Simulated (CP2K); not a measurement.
# C2HF2Si (SMILES [C]#C[SiH](F)F) at GFN2-xTB

What is the vertical ionisation energy of C2HF2Si at GFN2-xTB? 

Program for the calculation: CP2K 2026.2.

12 further runs of the same task are left out: 8 that didn't finish, 4 set aside as unsound or not needed. Runs told in other sessions of the task aren't counted.

**1. Starting point**

C2HF2Si has 6 atoms, charge 0, and is taken as a doublet. As SMILES, `[C]#C[SiH](F)F`. Geometry: relaxed at PBE0-D4/def2-TZVP.

Bond lengths: C1–C2 1.211 Å, C2–Si3 1.812 Å, Si3–F4 1.580 Å, Si3–F5 1.580 Å, Si3–H6 1.468 Å. Angles: C1–C2–Si3 176.8°, C2–Si3–F4 108.8°, C2–Si3–F5 108.8°, F4–Si3–F5 107.9°, C2–Si3–H6 112.5°, F4–Si3–H6 109.4°, F5–Si3–H6 109.4°.

**2. A single-point energy at GFN2-xTB**

File gas.inp:

```
&global
   project_name gas
   run_type ENERGY
   print_level MEDIUM
&end global
&force_eval
   method QS
   &dft
      charge 0
      multiplicity 2
      unrestricted_kohn_sham T
      &qs
         method XTB
         eps_default 1.0E-10
         &xtb
            gfn_type TBLITE
            &tblite
               method GFN2
            &end tblite
            check_atomic_charges F
         &end xtb
      &end qs
      # cluster boundary conditions
      &poisson
         periodic NONE
         poisson_solver ANALYTIC
      &end poisson
      # self-consistent field
      &scf
         scf_guess ATOMIC
         eps_scf 1.0E-07
         max_scf 150
         added_mos 2
         &diagonalization
            algorithm STANDARD
         &end diagonalization
         &mixing
            method DIRECT_P_MIXING
            alpha 0.4
         &end mixing
         &smear ON
            method FERMI_DIRAC
            electronic_temperature [K] 300
            fixed_magnetic_moment 1.0
         &end smear
      &end scf
      # extra output
      &print
         &moments
            periodic F
            reference COM
            max_moment 1
         &end moments
         &mo ON
            energies T
            occupation_numbers T
            ndigits 6
            &each
               qs_scf 0
            &end each
            add_last NUMERIC
         &end mo
         &hirshfeld OFF
         &end hirshfeld
      &end print
   &end dft
   &subsys
      &cell
         abc [angstrom] 10.4 11.5 10.2
         periodic NONE
      &end cell
      &coord
         C      0.858400    -2.085100     1.052200
         C      0.445300    -1.082600     0.512900
         Si    -0.183000     0.459200    -0.201300
         F     -1.479900     0.138200    -1.044000
         F      0.904100     1.043400    -1.187100
         H     -0.502800     1.463000     0.821300
      &end coord
      &topology
         &center_coordinates
         &end center_coordinates
      &end topology
   &end subsys
&end force_eval
```

The run is started by

```console
$ OMP_NUM_THREADS=1 cp2k.psmp -i gas.inp > gas.out 2>&1
```

The log of the run:

```text
CP2K| version string:                                       CP2K version 2026.2
[...]
 GLOBAL| Method name                                                        CP2K
[...]
 GLOBAL| Run type                                                         ENERGY
[...]
                             - Atoms:                                          6
[...]
                             - Spherical basis functions:                     26
[...]
 Number of electrons:                                                         14
[...]
 *** WARNING in qs_mo_occupation.F:754 :: Fermi-Dirac smearing includes ***
 *** the last MO => Add more MOs for proper smearing.                   ***
 *** WARNING in qs_mo_occupation.F:754 :: Fermi-Dirac smearing includes ***
 *** the last MO => Add more MOs for proper smearing.                   ***
[...]
  *** SCF run converged in    26 steps ***
[...]
  Fermi energy:                                                -0.35122343369743
[...]
 TB_DIPOLE| Moment [Debye]         -0.22528435       0.80003287       1.30161229
 TB_DIPOLE| Derivative [a.u.]       0.00000000       0.00000000       0.00000000
[...]
 ENERGY| Total FORCE_EVAL ( QS ) energy [hartree]            -15.929924596544794
[...]
```

Wall time 1.1 s (1 thread of Intel Xeon Platinum 8259CL at 2.50GHz (Skylake/Cascade Lake), shared host); peak memory 0.19 GiB.

**3. The singlet cation**

File calc.inp:

```
&GLOBAL
  PROJECT_NAME calc
  RUN_TYPE ENERGY
  PRINT_LEVEL MEDIUM
&END GLOBAL

&FORCE_EVAL
  METHOD Quickstep
  &DFT
    CHARGE 1
    MULTIPLICITY 1
    &QS
      METHOD XTB
      EPS_DEFAULT 1.0E-10
      &XTB
        GFN_TYPE TBLITE
        &TBLITE
          METHOD GFN2
        &END TBLITE
        CHECK_ATOMIC_CHARGES F
      &END XTB
    &END QS
    &POISSON
      PERIODIC NONE
      POISSON_SOLVER ANALYTIC
    &END POISSON
    &SCF
      SCF_GUESS ATOMIC
      EPS_SCF 1.0E-07
      MAX_SCF 150
      ADDED_MOS 2
      &DIAGONALIZATION
        ALGORITHM STANDARD
      &END DIAGONALIZATION
      &MIXING
        METHOD DIRECT_P_MIXING
        ALPHA 0.4
      &END MIXING
      &SMEAR ON
        METHOD FERMI_DIRAC
        ELECTRONIC_TEMPERATURE [K] 300
      &END SMEAR
    &END SCF
    &PRINT
      &MOMENTS
        PERIODIC F
        REFERENCE COM
        MAX_MOMENT 1
      &END MOMENTS
      &MO ON
        ENERGIES T
        OCCUPATION_NUMBERS T
        NDIGITS 6
        &EACH
          QS_SCF 0
        &END EACH
        ADD_LAST NUMERIC
      &END MO
      &HIRSHFELD OFF
      &END HIRSHFELD
    &END PRINT
  &END DFT
  &SUBSYS
    &CELL
      ABC [angstrom] 10.4 11.5 10.2
      PERIODIC NONE
    &END CELL
    &COORD
      C      0.858400    -2.085100     1.052200
      C      0.445300    -1.082600     0.512900
      Si    -0.183000     0.459200    -0.201300
      F     -1.479900     0.138200    -1.044000
      F      0.904100     1.043400    -1.187100
      H     -0.502800     1.463000     0.821300
    &END COORD
    &TOPOLOGY
      &CENTER_COORDINATES
      &END CENTER_COORDINATES
    &END TOPOLOGY
  &END SUBSYS
&END FORCE_EVAL
```

The run is started by

```console
$ OMP_NUM_THREADS=1 cp2k.psmp calc.inp > calc.out
```

The log of the run:

```text
CP2K| version string:                                       CP2K version 2026.2
[...]
 GLOBAL| Method name                                                        CP2K
[...]
 GLOBAL| Run type                                                         ENERGY
[...]
                             - Atoms:                                          6
[...]
                             - Spherical basis functions:                     26
[...]
 Number of electrons:                                                         26
[...]
  *** SCF run converged in    24 steps ***
[...]
  Fermi energy:                                                -0.70368043309247
[...]
 TB_DIPOLE| Moment [Debye]          0.25745183      -0.06955507       3.84314520
 TB_DIPOLE| Derivative [a.u.]       0.00000000       0.00000000       0.00000000
[...]
 ENERGY| Total FORCE_EVAL ( QS ) energy [hartree]            -15.374777477002484
[...]
```

Run time: 1 s. Hardware: 1 thread of Intel Xeon Platinum 8259CL at 2.50GHz (Skylake/Cascade Lake), shared host; peak memory 0.19 GiB.

**4. Summary of results**

At GFN2-xTB:

```
                                                  quantity         value
                             doublet C2HF2Si: total energy  -15.92992 Eh
doublet C2HF2Si: dipole moment (from atomic charges alone)        1.54 D
       doublet C2HF2Si: HOMO energy (highest over α and β)     -11.49 eV
        doublet C2HF2Si: LUMO energy (lowest over α and β)     -10.45 eV
                        doublet C2HF2Si: dispersion energy  -8.75 kJ/mol
                              singlet cation: total energy  -15.37478 Eh
                               singlet cation: HOMO energy     -19.70 eV
                               singlet cation: LUMO energy     -18.60 eV
                             singlet cation: HOMO–LUMO gap       1.10 eV
                         singlet cation: dispersion energy  -7.22 kJ/mol
        vertical ionisation energy (to the singlet cation)     15.106 eV
```

The vertical ionisation energy comes to 15.11 eV (348 kcal/mol). Only the singlet of the ionised species was computed; a triplet could lie lower. No empirical shift is applied, and without it xTB methods put this difference several eV too high. The dipole (doublet C2HF2Si) comes from point charges on the atoms alone, without atomic dipoles, so it is partial.
